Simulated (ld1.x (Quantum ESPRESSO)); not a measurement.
# Pseudopotential generation for manganese: PAW, LDA (PZ), part 2 of 2

Task: generate the file, and judge it by its errors in other configurations, its logarithmic derivatives, its ghosts and its cutoff.

ld1.x (Quantum ESPRESSO) 7.5; LDA (PZ), scalar-relativistic. Step numbers count through all parts.

## (3) Transferability test

Mn.test.in reads:

```
 &input
   title='Mn', zed=25., rel=1, dft='PZ', iswitch=2,
   config='[Ar] 3d5 4s0.5 4p0'
 /
 &test
   file_pseudo='Mn.UPF', nconf=10,
   configts(1)='3d5 4s0.5 4p0',
   configts(2)='3d5 4s2 4p0',
   configts(3)='3d5 4s1 4p0',
   configts(4)='3d5 4s0 4p0',
   configts(5)='3d4 4s0 4p0',
   configts(6)='3d5 4s1 4p1',
   configts(7)='3d5 4s1.5 4p0',
   configts(8)='3d6 4s1 4p0',
   configts(9)='3d5 4s0.5 4p0', lsdts(9)=1,
   configts(10)='3d5 4s2 4p0', lsdts(10)=1
 /
```

Run with:

```
ld1.x < Mn.test.in > Mn.test.out
```

Mn.test.out, the pseudopotential blocks:

```text
     ---------------------- Testing the pseudopotential ----------------------

     Mn
     scalar relativistic calculation

     atomic number is 25.00   valence charge is  7.00
     dft =SLA  PZ   NOGX NOGC   lsd =0 sic =0 latt =0  beta=0.20 tr2=1.0E-14
     mesh =1187 r(mesh) = 100.09544 xmin = -7.00 dx = 0.01250

     n l     nl             e AE (Ry)        e PS (Ry)    De AE-PS (Ry)
     3 2     3D   1( 5.00)       -1.45482       -1.45482        0.00000
     1 0     4S   1( 0.50)       -1.16680       -1.16681        0.00000
     2 1     4P   1( 0.00)       -0.78397       -0.78397        0.00000

     eps = 2.0E-16  iter =  4

     Etot =   -2311.124931 Ry,   -1155.562465 Ha,  -31444.456574 eV
     Etotps =  -118.172143 Ry,     -59.086072 Ha,   -1607.813918 eV

     Ekin =      65.422968 Ry,      32.711484 Ha,     890.124821 eV
     Encl =    -106.896066 Ry,     -53.448033 Ha,   -1454.395064 eV
     Ehrt =      22.157909 Ry,      11.078954 Ha,     301.473704 eV
     Ecxc =     -98.856954 Ry,     -49.428477 Ha,   -1345.017380 eV
     (Ecc =     -15.086055 Ry,      -7.543027 Ha,    -205.256230 eV)

     ---------------------- End of pseudopotential test ----------------------

     ---------------------- Testing the pseudopotential ----------------------

     Mn
     scalar relativistic calculation

     atomic number is 25.00   valence charge is  7.00
     dft =SLA  PZ   NOGX NOGC   lsd =0 sic =0 latt =0  beta=0.20 tr2=1.0E-14
     mesh =1187 r(mesh) = 100.09544 xmin = -7.00 dx = 0.01250

     n l     nl             e AE (Ry)        e PS (Ry)    De AE-PS (Ry)
     3 2     3D   1( 5.00)       -0.51502       -0.51441       -0.00060
     1 0     4S   1( 2.00)       -0.38878       -0.38896        0.00018
     2 1     4P   1( 0.00)       -0.10838       -0.10852        0.00014

     eps = 8.3E-15  iter = 12

     Etot =   -2312.275944 Ry,   -1156.137972 Ha,  -31460.116915 eV
     Etotps =  -119.323685 Ry,     -59.661843 Ha,   -1623.481443 eV
     dEtot_ae =      -1.151014 Ry
     dEtot_ps =      -1.151542 Ry,   Delta E=       0.000528 Ry

     Ekin =      66.530652 Ry,      33.265326 Ha,     905.195628 eV
     Encl =    -114.405037 Ry,     -57.202519 Ha,   -1556.559826 eV
     Ehrt =      27.993087 Ry,      13.996543 Ha,     380.865346 eV
     Ecxc =     -99.442386 Ry,     -49.721193 Ha,   -1352.982591 eV
     (Ecc =     -15.086055 Ry,      -7.543027 Ha,    -205.256230 eV)

     ---------------------- End of pseudopotential test ----------------------

     ---------------------- Testing the pseudopotential ----------------------

     Mn
     scalar relativistic calculation

     atomic number is 25.00   valence charge is  7.00
     dft =SLA  PZ   NOGX NOGC   lsd =0 sic =0 latt =0  beta=0.20 tr2=1.0E-14
     mesh =1187 r(mesh) = 100.09544 xmin = -7.00 dx = 0.01250

     n l     nl             e AE (Ry)        e PS (Ry)    De AE-PS (Ry)
     3 2     3D   1( 5.00)       -1.11813       -1.11759       -0.00055
     1 0     4S   1( 1.00)       -0.89453       -0.89472        0.00018
     2 1     4P   1( 0.00)       -0.54353       -0.54370        0.00017

     eps = 8.4E-15  iter =  9

     Etot =   -2311.639903 Ry,   -1155.819951 Ha,  -31451.463127 eV
     Etotps =  -118.687281 Ry,     -59.343641 Ha,   -1614.822730 eV
     dEtot_ae =      -0.514972 Ry
     dEtot_ps =      -0.515138 Ry,   Delta E=       0.000166 Ry

     Ekin =      65.963262 Ry,      32.981631 Ha,     897.475903 eV
     Encl =    -109.696041 Ry,     -54.848020 Ha,   -1492.490666 eV
     Ehrt =      24.106644 Ry,      12.053322 Ha,     327.987596 eV
     Ecxc =     -99.061147 Ry,     -49.530573 Ha,   -1347.795562 eV
     (Ecc =     -15.086055 Ry,      -7.543027 Ha,    -205.256230 eV)

     ---------------------- End of pseudopotential test ----------------------

     ---------------------- Testing the pseudopotential ----------------------

     Mn
     scalar relativistic calculation

     atomic number is 25.00   valence charge is  7.00
     dft =SLA  PZ   NOGX NOGC   lsd =0 sic =0 latt =0  beta=0.20 tr2=1.0E-14
     mesh =1187 r(mesh) = 100.09544 xmin = -7.00 dx = 0.01250

     n l     nl             e AE (Ry)        e PS (Ry)    De AE-PS (Ry)
     3 2     3D   1( 5.00)       -1.80947       -1.81061        0.00114
     1 0     4S   1( 0.00)       -1.43943       -1.43907       -0.00036
     2 1     4P   1( 0.00)       -1.02222       -1.02186       -0.00037

     eps = 8.1E-16  iter =  9

     Etot =   -2310.472970 Ry,   -1155.236485 Ha,  -31435.586200 eV
     Etotps =  -117.520116 Ry,     -58.760058 Ha,   -1598.942632 eV
     dEtot_ae =       0.651960 Ry
     dEtot_ps =       0.652028 Ry,   Delta E=      -0.000067 Ry

     Ekin =      64.696324 Ry,      32.348162 Ha,     880.238329 eV
     Encl =    -103.816446 Ry,     -51.908223 Ha,   -1412.494701 eV
     Ehrt =      20.256159 Ry,      10.128080 Ha,     275.599086 eV
     Ecxc =     -98.656153 Ry,     -49.328077 Ha,   -1342.285346 eV
     (Ecc =     -15.086055 Ry,      -7.543027 Ha,    -205.256230 eV)

     ---------------------- End of pseudopotential test ----------------------

     ---------------------- Testing the pseudopotential ----------------------

     Mn
     scalar relativistic calculation

     atomic number is 25.00   valence charge is  7.00
     dft =SLA  PZ   NOGX NOGC   lsd =0 sic =0 latt =0  beta=0.20 tr2=1.0E-14
     mesh =1187 r(mesh) = 100.09544 xmin = -7.00 dx = 0.01250

     n l     nl             e AE (Ry)        e PS (Ry)    De AE-PS (Ry)
     3 2     3D   1( 4.00)       -3.04926       -3.10925        0.05999  !
     1 0     4S   1( 0.00)       -2.21752       -2.22962        0.01210  !
     2 1     4P   1( 0.00)       -1.71369       -1.72474        0.01105  !

     eps = 4.9E-15  iter =  9

     Etot =   -2308.061385 Ry,   -1154.030693 Ha,  -31402.774920 eV
     Etotps =  -115.082735 Ry,     -57.541367 Ha,   -1565.780371 eV
     dEtot_ae =       3.063545 Ry
     dEtot_ps =       3.089409 Ry,   Delta E=      -0.025864 Ry

     Ekin =      58.851517 Ry,      29.425759 Ha,     800.715682 eV
     Encl =     -90.908574 Ry,     -45.454287 Ha,   -1236.874162 eV
     Ehrt =      14.275556 Ry,       7.137778 Ha,     194.228830 eV
     Ecxc =     -97.301233 Ry,     -48.650617 Ha,   -1323.850720 eV
     (Ecc =     -15.086055 Ry,      -7.543027 Ha,    -205.256230 eV)

     ---------------------- End of pseudopotential test ----------------------

     ---------------------- Testing the pseudopotential ----------------------

     Mn
     scalar relativistic calculation

     atomic number is 25.00   valence charge is  7.00
     dft =SLA  PZ   NOGX NOGC   lsd =0 sic =0 latt =0  beta=0.20 tr2=1.0E-14
     mesh =1187 r(mesh) = 100.09544 xmin = -7.00 dx = 0.01250

     n l     nl             e AE (Ry)        e PS (Ry)    De AE-PS (Ry)
     3 2     3D   1( 5.00)       -0.62916       -0.62875       -0.00041
     1 0     4S   1( 1.00)       -0.46210       -0.46227        0.00017
     2 1     4P   1( 1.00)       -0.16487       -0.16497        0.00010

     eps = 6.8E-15  iter = 14

     Etot =   -2311.987453 Ry,   -1155.993726 Ha,  -31456.191783 eV
     Etotps =  -119.035070 Ry,     -59.517535 Ha,   -1619.554635 eV
     dEtot_ae =      -0.862522 Ry
     dEtot_ps =      -0.862927 Ry,   Delta E=       0.000405 Ry

     Ekin =      66.271963 Ry,      33.135981 Ha,     901.675987 eV
     Encl =    -113.221777 Ry,     -56.610889 Ha,   -1540.460755 eV
     Ehrt =      27.253191 Ry,      13.626596 Ha,     370.798555 eV
     Ecxc =     -99.338447 Ry,     -49.669223 Ha,   -1351.568422 eV
     (Ecc =     -15.086055 Ry,      -7.543027 Ha,    -205.256230 eV)

     ---------------------- End of pseudopotential test ----------------------

     ---------------------- Testing the pseudopotential ----------------------

     Mn
     scalar relativistic calculation

     atomic number is 25.00   valence charge is  7.00
     dft =SLA  PZ   NOGX NOGC   lsd =0 sic =0 latt =0  beta=0.20 tr2=1.0E-14
     mesh =1187 r(mesh) = 100.09544 xmin = -7.00 dx = 0.01250

     n l     nl             e AE (Ry)        e PS (Ry)    De AE-PS (Ry)
     3 2     3D   1( 5.00)       -0.80353       -0.80284       -0.00070
     1 0     4S   1( 1.50)       -0.63332       -0.63355        0.00023
     2 1     4P   1( 0.00)       -0.31563       -0.31583        0.00020

     eps = 7.5E-16  iter = 20

     Etot =   -2312.021247 Ry,   -1156.010623 Ha,  -31456.651577 eV
     Etotps =  -119.068821 Ry,     -59.534410 Ha,   -1620.013834 eV
     dEtot_ae =      -0.896316 Ry
     dEtot_ps =      -0.896677 Ry,   Delta E=       0.000361 Ry

     Ekin =      66.326271 Ry,      33.163136 Ha,     902.414893 eV
     Encl =    -112.202549 Ry,     -56.101275 Ha,   -1526.593456 eV
     Ehrt =      26.065961 Ry,      13.032980 Ha,     354.645465 eV
     Ecxc =     -99.258503 Ry,     -49.629252 Ha,   -1350.480737 eV
     (Ecc =     -15.086055 Ry,      -7.543027 Ha,    -205.256230 eV)

     ---------------------- End of pseudopotential test ----------------------

     ---------------------- Testing the pseudopotential ----------------------

     Mn
     scalar relativistic calculation

     atomic number is 25.00   valence charge is  7.00
     dft =SLA  PZ   NOGX NOGC   lsd =0 sic =0 latt =0  beta=0.20 tr2=1.0E-14
     mesh =1187 r(mesh) = 100.09544 xmin = -7.00 dx = 0.01250

     n l     nl             e AE (Ry)        e PS (Ry)    De AE-PS (Ry)
     3 2     3D   1( 6.00)       -0.26518       -0.25999       -0.00520  !
     1 0     4S   1( 1.00)       -0.31900       -0.32115        0.00216
     2 1     4P   1( 0.00)       -0.07524       -0.07674        0.00150

     eps = 7.3E-15  iter = 12

     Etot =   -2312.305170 Ry,   -1156.152585 Ha,  -31460.514556 eV
     Etotps =  -119.347441 Ry,     -59.673720 Ha,   -1623.804651 eV
     dEtot_ae =      -1.180240 Ry
     dEtot_ps =      -1.175297 Ry,   Delta E=      -0.004943 Ry

     Ekin =      67.749612 Ry,      33.874806 Ha,     921.780434 eV
     Encl =    -116.752501 Ry,     -58.376251 Ha,   -1588.498705 eV
     Ehrt =      29.509811 Ry,      14.754905 Ha,     401.501430 eV
     Ecxc =     -99.854362 Ry,     -49.927181 Ha,   -1358.587811 eV
     (Ecc =     -15.086055 Ry,      -7.543027 Ha,    -205.256230 eV)

     ---------------------- End of pseudopotential test ----------------------

     ---------------------- Testing the pseudopotential ----------------------

     Mn
     scalar relativistic calculation

     atomic number is 25.00   valence charge is  7.00
     dft =SLA  PZ   NOGX NOGC   lsd =1 sic =0 latt =0  beta=0.20 tr2=1.0E-14
     mesh =1187 r(mesh) = 100.09544 xmin = -7.00 dx = 0.01250

     n l     nl             e AE (Ry)        e PS (Ry)    De AE-PS (Ry)
     3 2     3D   1( 5.00)       -1.55477       -1.55116       -0.00361
     1 0     4S   1( 0.50)       -1.21448       -1.21504        0.00056
     2 1     4P   1( 0.00)       -0.81797       -0.81838        0.00041
     3 2     3D   2( 0.00)       -1.22480       -1.22222       -0.00257
     1 0     4S   2( 0.00)       -1.04142       -1.03986       -0.00157
     2 1     4P   2( 0.00)       -0.68756       -0.68657       -0.00099

     eps = 1.2E-16  iter = 10

     Etot =   -2311.549309 Ry,   -1155.774655 Ha,  -31450.230543 eV
     Etotps =  -118.595199 Ry,     -59.297600 Ha,   -1613.569885 eV
     dEtot_ae =      -0.424379 Ry
     dEtot_ps =      -0.423056 Ry,   Delta E=      -0.001323 Ry

     Ekin =      66.326877 Ry,      33.163439 Ha,     902.423136 eV
     Encl =    -107.952397 Ry,     -53.976198 Ha,   -1468.767182 eV
     Ehrt =      22.413331 Ry,      11.206665 Ha,     304.948897 eV
     Ecxc =     -99.383010 Ry,     -49.691505 Ha,   -1352.174736 eV
     (Ecc =     -15.086055 Ry,      -7.543027 Ha,    -205.256230 eV)

     ---------------------- End of pseudopotential test ----------------------
```

1 test gave no usable energy difference; the test run stopped with "negative rho".

Energies count from the reference configuration 3d5 4s0.5 4p0; the error is all-electron less pseudo. Spin-polarised rows fill open shells by Hund's rule and count from the unpolarised reference.

```tsv
valence configuration	charge	ΔE all-electron (eV)	error AE − PS (meV)
3d5 4s2 4p0	0	-15.660	+7.2
3d5 4s1 4p0	+1	-7.007	+2.3
3d5 4s0 4p0	+2	8.870	-0.9
3d4 4s0 4p0	+3	41.682	-352
3d5 4s1 4p1	0	-11.735	+5.5
3d5 4s1.5 4p0	+0.5	-12.195	+4.9
3d6 4s1 4p0	0	-16.058	-67
3d5 4s0.5 4p0 (spin-polarised)	+1.5	-5.774	-18
```

## (4) Does it scatter like the atom?

Taken from the files of the generation run. The phase is arctan(r·u′/u) with u = r·R, unwrapped, with energies in Ry. A pole is an energy at which the radial function vanishes at the test radius. The pseudo phase is shifted by a multiple of π to meet the all-electron one at the reference energy. Levels narrower than the energy grid can be missing from the poles. The last column is the largest difference on the grid between −1 and +1 Ry.

```tsv
channel	radius (bohr)	reference (Ry)	poles AE	poles PS	window around the reference with phases within 0.05 rad (Ry)	largest difference near zero (rad)
s	2.58	-1.17	0.77	0.77	below 3.5	0.000
p	2.58	-0.78	1.75	1.71, 2.44	below 2.1	0.001
d	2.58	-1.45	-1.31, 3.39	-1.31, 3.39	the whole range	0.003
```

Phases (rad) along the scan:

```
E (Ry)    d AE    d PS    p AE    p PS
 -3.00   1.307   1.307   1.282   1.279
 -2.52   1.263   1.263   1.235   1.233
 -2.04   1.168   1.168   1.161   1.159
 -1.56  -0.016  -0.016   1.026   1.025
 -1.08  -1.748  -1.748   0.714   0.714
 -0.60  -1.905  -1.905  -0.125  -0.125
 -0.12  -2.074  -2.075  -0.977  -0.977
  0.36  -2.427  -2.428  -1.297  -1.297
  0.84  -3.333  -3.336  -1.438  -1.438
  1.32  -4.135  -4.137  -1.519  -1.520
  1.80  -4.430  -4.431  -1.576  -1.582
  2.28  -4.564  -4.565  -1.622  -2.642
  2.76  -4.643  -4.643  -1.665  -4.770
  3.24  -4.698  -4.698  -1.711  -4.815
  3.72  -4.742  -4.743  -1.768  -4.859
  4.20  -4.784  -4.785  -1.852  -4.912
  4.68  -4.829  -4.829  -2.002  -4.985
```

## (5) Plane-wave convergence, by spherical Bessel functions

A separate test, outside the generator: the pseudo-atom's Hamiltonian at the reference potential is diagonalised in spherical Bessel functions j_l(qr) that vanish at 20 bohr, with q² up to the cutoff.

All-electron valence levels (Ry): 4s -1.1668, 4p -0.7840, 3d -1.4548. The lowest levels of each channel (Ry) by cutoff; the last column sums, over occupied levels, occupation times the distance from the level at 400 Ry. A positive value at high cutoff is not a bound level.

```
cutoff (Ry)     s #1     s #2     p #1     d #1     f #1  Σ f·Δε (mRy)
          8  -1.1665  -0.3860  -0.7837  -0.4871  -0.1574        4839.1
         15  -2.2007  -1.1667  -0.7840  -0.5416  -0.1575        4566.7
         21  -3.4998  -1.1668  -0.7840  -0.6042  -0.1575        4253.4
         35  -3.9925  -1.1668  -0.7840  -0.8194  -0.1575        3177.3
         50  -4.0242  -1.1668  -0.7840  -1.1919  -0.1575        1314.9
         60  -4.0244  -1.1668  -0.7840  -1.3283  -0.1575         632.9
         90  -4.0259  -1.1668  -0.7840  -1.4493  -0.1575          28.2
        100  -4.0260  -1.1668  -0.7840  -1.4530  -0.1575           9.6
        120  -4.0261  -1.1668  -0.7840  -1.4540  -0.1575           4.8
        160  -4.0262  -1.1668  -0.7840  -1.4546  -0.1575           1.6
        180  -4.0262  -1.1668  -0.7840  -1.4548  -0.1575           0.6
        230  -4.0262  -1.1668  -0.7840  -1.4548  -0.1575           0.4
        400  -4.0262  -1.1668  -0.7840  -1.4549  -0.1575           0.0
```

The sum stays within 10 mRy from 100 Ry and within 1 mRy from 180 Ry. The sum leaves out empty levels, which can need more. Ghost test: ghost state, bound below the all-electron valence or empty levels of the same l: s at -54.8 eV.

## (6) Summary of results

The summary covers parts 1 to 2.

| quantity | value |
| --- | --- |
| cutoffs for 10 and 1 mRy, occupied levels | 100 Ry and 180 Ry |
| bound ghosts | s at -54.78 eV |
| largest test error (AE − PS), unpolarised tests | -352 meV, for 3d4 4s0 4p0 (1 test unsolved) |
| largest phase difference near zero energy, channels read | 0.003 rad |
| lowest eigenvalue of the overlap (Bessel basis) | 0.366 (s) |

In words: It has a bound ghost (s), a state that the atom doesn't have, and that rules the file out. By total energies transferability is poor: the largest error is 352 meV on 41.7 eV, for 3d4 4s0 4p0. It counts as hard, with 100 Ry needed at the looser tolerance. The slowest occupied level is 3d: taken alone it needs 120 Ry to come within 1 mRy, against 15 Ry for 4s. Near zero energy the phases of the channels with partial waves agree within 0.003 rad. These are tests on the free atom; a crystal test is still owed.

Cost: the run behind this took 2.1 s of wall time on one thread (processor not recorded).
